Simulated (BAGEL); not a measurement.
# CH4BFN2 (SMILES [H]/N=C(/N)BF) at HF/STO-3G (density fitting with qzvpp-jkfit)

What is the vertical singlet–triplet gap of CH4BFN2 at HF/STO-3G (density fitting with qzvpp-jkfit)? 

The calculation is run with BAGEL 1.2.2.

2 further runs of the same task are left out: 1 that didn't finish, 1 set aside as unsound or not needed.

## Step 1: The structure to begin with

The species is CH4BFN2 (9 atoms), meant as a singlet with charge 0. As SMILES, `[H]/N=C(/N)BF`. Geometry: relaxed at PBE0-D4/def2-TZVP. This is one conformer, not always the lowest.

Bond lengths: N1–C2 1.284 Å, C2–N3 1.361 Å, C2–B4 1.570 Å, B4–F5 1.323 Å, N1–H6 1.017 Å, N3–H7 1.003 Å, N3–H8 1.006 Å, B4–H9 1.197 Å. Angles: N1–C2–N3 120.6°, N1–C2–B4 121.4°, N3–C2–B4 118.0°, C2–B4–F5 119.8°, C2–N1–H6 109.7°, C2–N3–H7 119.9°, C2–N3–H8 118.4°, C2–B4–H9 121.7°, F5–B4–H9 118.5°, H7–N3–H8 118.2°.

## Step 2: The energy at HF/STO-3G (density fitting with qzvpp-jkfit)

input.json

```json
{ "bagel": [

{
  "title": "molecule",
  "basis": "sto-3g",
  "df_basis": "qzvpp-jkfit",
  "angstrom": true,
  "geometry": [
    { "atom": "N", "xyz": [    0.364800,    0.301800,   -1.546700 ] },
    { "atom": "C", "xyz": [    0.118800,   -0.082300,   -0.346100 ] },
    { "atom": "N", "xyz": [    0.471400,   -1.329000,    0.069100 ] },
    { "atom": "B", "xyz": [   -0.601200,    0.859800,    0.682700 ] },
    { "atom": "F", "xyz": [   -0.747000,    0.472500,    1.938900 ] },
    { "atom": "H", "xyz": [   -0.001300,    1.239600,   -1.688500 ] },
    { "atom": "H", "xyz": [    0.452000,   -1.554800,    1.046000 ] },
    { "atom": "H", "xyz": [    1.042700,   -1.892400,   -0.538400 ] },
    { "atom": "H", "xyz": [   -1.011700,    1.938600,    0.366000 ] }
  ]
},
{ "title": "hf" },
{ "title": "print", "file": "orbitals.molden", "orbitals": true }

]}
```

On the command line:

```bash
BAGEL_NUM_THREADS=1 BAGEL input.json > input.out
```

Standard output:

```text
* using 1 threads per process

  ===============================================================
  ===============================================================

  *** Geometry ***

  { "atom" : "N", "xyz" : [      0.689372,      0.570319,     -2.922839 ] },
  { "atom" : "C", "xyz" : [      0.224499,     -0.155524,     -0.654034 ] },
  { "atom" : "N", "xyz" : [      0.890817,     -2.511446,      0.130580 ] },
  { "atom" : "B", "xyz" : [     -1.136103,      1.624787,      1.290116 ] },
  { "atom" : "F", "xyz" : [     -1.411625,      0.892896,      3.663990 ] },
  { "atom" : "H", "xyz" : [     -0.002457,      2.342505,     -3.190803 ] },
  { "atom" : "H", "xyz" : [      0.854156,     -2.938146,      1.976654 ] },
  { "atom" : "H", "xyz" : [      1.970417,     -3.576118,     -1.017429 ] },
  { "atom" : "H", "xyz" : [     -1.911836,      3.663423,      0.691640 ] },

  Number of auxiliary basis functions:      453

  Since a DF basis is specified, we compute 2- and 3-index integrals:
    o Being stored without compression. Storage requirement is 0.003 GB

  Number of basis functions:       29
  Number of electrons      :       38

    * METHOD: MOLECULE                             0.13

  *** RHF ***

  === Nuclear Repulsion ===
   155.9130004921

      * DIIS with orbital gradients will be used.

  === RHF iteration (sto-3g) ===
      0       -269.48283679          0.02235859           0.01
      1       -269.59012643          0.01203927           0.01
      2       -269.62065390          0.00175192           0.01
      3       -269.62228150          0.00068159           0.01
      4       -269.62252733          0.00022162           0.01
      5       -269.62256931          0.00005923           0.01
      6       -269.62257177          0.00001138           0.01
      7       -269.62257184          0.00000375           0.01
      8       -269.62257185          0.00000109           0.01
      9       -269.62257185          0.00000046           0.01
     10       -269.62257185          0.00000021           0.01
     11       -269.62257185          0.00000009           0.01
     12       -269.62257185          0.00000004           0.01
     13       -269.62257185          0.00000001           0.01
    * SCF iteration converged.

    * Permanent dipole moment:
           (    0.042344,    -0.024338,    -0.752620) a.u.

    * METHOD: HF                                   0.25

    * METHOD: PRINT                                0.00

  ===============================================================
```

Wall time 0.52 s (1 thread of Arm Neoverse V2, shared host).

## Step 3: The triplet, same level

hf.json

```json
{ "bagel" : [

{
  "title" : "molecule",
  "basis" : "sto-3g",
  "df_basis" : "qzvpp-jkfit",
  "angstrom" : true,
  "geometry" : [
    { "atom" : "N", "xyz" : [       0.364800,       0.301800,      -1.546700 ] },
    { "atom" : "C", "xyz" : [       0.118800,      -0.082300,      -0.346100 ] },
    { "atom" : "N", "xyz" : [       0.471400,      -1.329000,       0.069100 ] },
    { "atom" : "B", "xyz" : [      -0.601200,       0.859800,       0.682700 ] },
    { "atom" : "F", "xyz" : [      -0.747000,       0.472500,       1.938900 ] },
    { "atom" : "H", "xyz" : [      -0.001300,       1.239600,      -1.688500 ] },
    { "atom" : "H", "xyz" : [       0.452000,      -1.554800,       1.046000 ] },
    { "atom" : "H", "xyz" : [       1.042700,      -1.892400,      -0.538400 ] },
    { "atom" : "H", "xyz" : [      -1.011700,       1.938600,       0.366000 ] }
  ]
},

{
  "title" : "uhf",
  "nopen" : 2
},

{
  "title" : "print",
  "file" : "orbitals.molden",
  "orbitals" : true
}

]}
```

On the command line:

```bash
BAGEL_NUM_THREADS=1 BAGEL hf.json > hf.out
```

Standard output:

```text
* using 1 threads per process

  ===============================================================
  ===============================================================

  *** Geometry ***

  { "atom" : "N", "xyz" : [      0.689372,      0.570319,     -2.922839 ] },
  { "atom" : "C", "xyz" : [      0.224499,     -0.155524,     -0.654034 ] },
  { "atom" : "N", "xyz" : [      0.890817,     -2.511446,      0.130580 ] },
  { "atom" : "B", "xyz" : [     -1.136103,      1.624787,      1.290116 ] },
  { "atom" : "F", "xyz" : [     -1.411625,      0.892896,      3.663990 ] },
  { "atom" : "H", "xyz" : [     -0.002457,      2.342505,     -3.190803 ] },
  { "atom" : "H", "xyz" : [      0.854156,     -2.938146,      1.976654 ] },
  { "atom" : "H", "xyz" : [      1.970417,     -3.576118,     -1.017429 ] },
  { "atom" : "H", "xyz" : [     -1.911836,      3.663423,      0.691640 ] },

  Number of auxiliary basis functions:      453

  Since a DF basis is specified, we compute 2- and 3-index integrals:
    o Being stored without compression. Storage requirement is 0.003 GB

  Number of basis functions:       29
  Number of electrons      :       38

    * METHOD: MOLECULE                             0.13

  *** Open-shell HF ***

  === Nuclear Repulsion ===
   155.9130004921

      * DIIS with orbital gradients will be used.

  === UHF iteration (sto-3g) ===
      0       -269.38483366          0.03365737           0.03
      1       -269.49141691          0.01247847           0.03
      2       -269.50886095          0.00440609           0.03
      3       -269.51292980          0.00269773           0.03
      4       -269.51583873          0.00146460           0.03
      5       -269.51716245          0.00116167           0.03
      6       -269.51835695          0.00056237           0.03
      7       -269.51872091          0.00020729           0.03
      8       -269.51875765          0.00016401           0.03
      9       -269.51877689          0.00014980           0.03
     10       -269.51879955          0.00013332           0.03
     11       -269.51883920          0.00009940           0.03
     12       -269.51886418          0.00006872           0.03
     13       -269.51888343          0.00002872           0.03
     14       -269.51888479          0.00000912           0.03
     15       -269.51888512          0.00000659           0.03
     16       -269.51888517          0.00000539           0.03
     17       -269.51888526          0.00000344           0.03
     18       -269.51888526          0.00000103           0.03
     19       -269.51888526          0.00000065           0.03
     20       -269.51888527          0.00000048           0.03
     21       -269.51888527          0.00000036           0.03
     22       -269.51888527          0.00000025           0.03
     23       -269.51888527          0.00000016           0.03
     24       -269.51888527          0.00000007           0.03
     25       -269.51888527          0.00000004           0.03
     26       -269.51888527          0.00000002           0.03
     27       -269.51888527          0.00000002           0.03
     28       -269.51888527          0.00000001           0.03
    * SCF iteration converged.

    * S^2 (UHF) is 2.0078

    * Permanent dipole moment:
           (   -0.325382,     0.559176,    -0.174507) a.u.

    * METHOD: UHF                                  0.85

    * METHOD: PRINT                                0.00

  ===============================================================
```

Run time: 1.1 s. Hardware: 1 thread of Arm Neoverse V2, shared host.

## Step 4: Summary of results

At HF/STO-3G (density fitting with qzvpp-jkfit):

```
                                        quantity          value
                           singlet: total energy  -269.62257 Eh
                          singlet: dipole moment         1.92 D
                            singlet: HOMO energy       -7.40 eV
                            singlet: LUMO energy        5.76 eV
                          singlet: HOMO–LUMO gap       13.15 eV
                           triplet: total energy  -269.51889 Eh
                          triplet: dipole moment         1.70 D
                                   triplet: ⟨S²⟩          2.008
vertical energy of the triplet above the singlet       2.821 eV
```

In words: At this shape the triplet lies 2.82 eV (65 kcal/mol) above the singlet. In a minimal basis such a difference can be off by several eV, whatever the method.
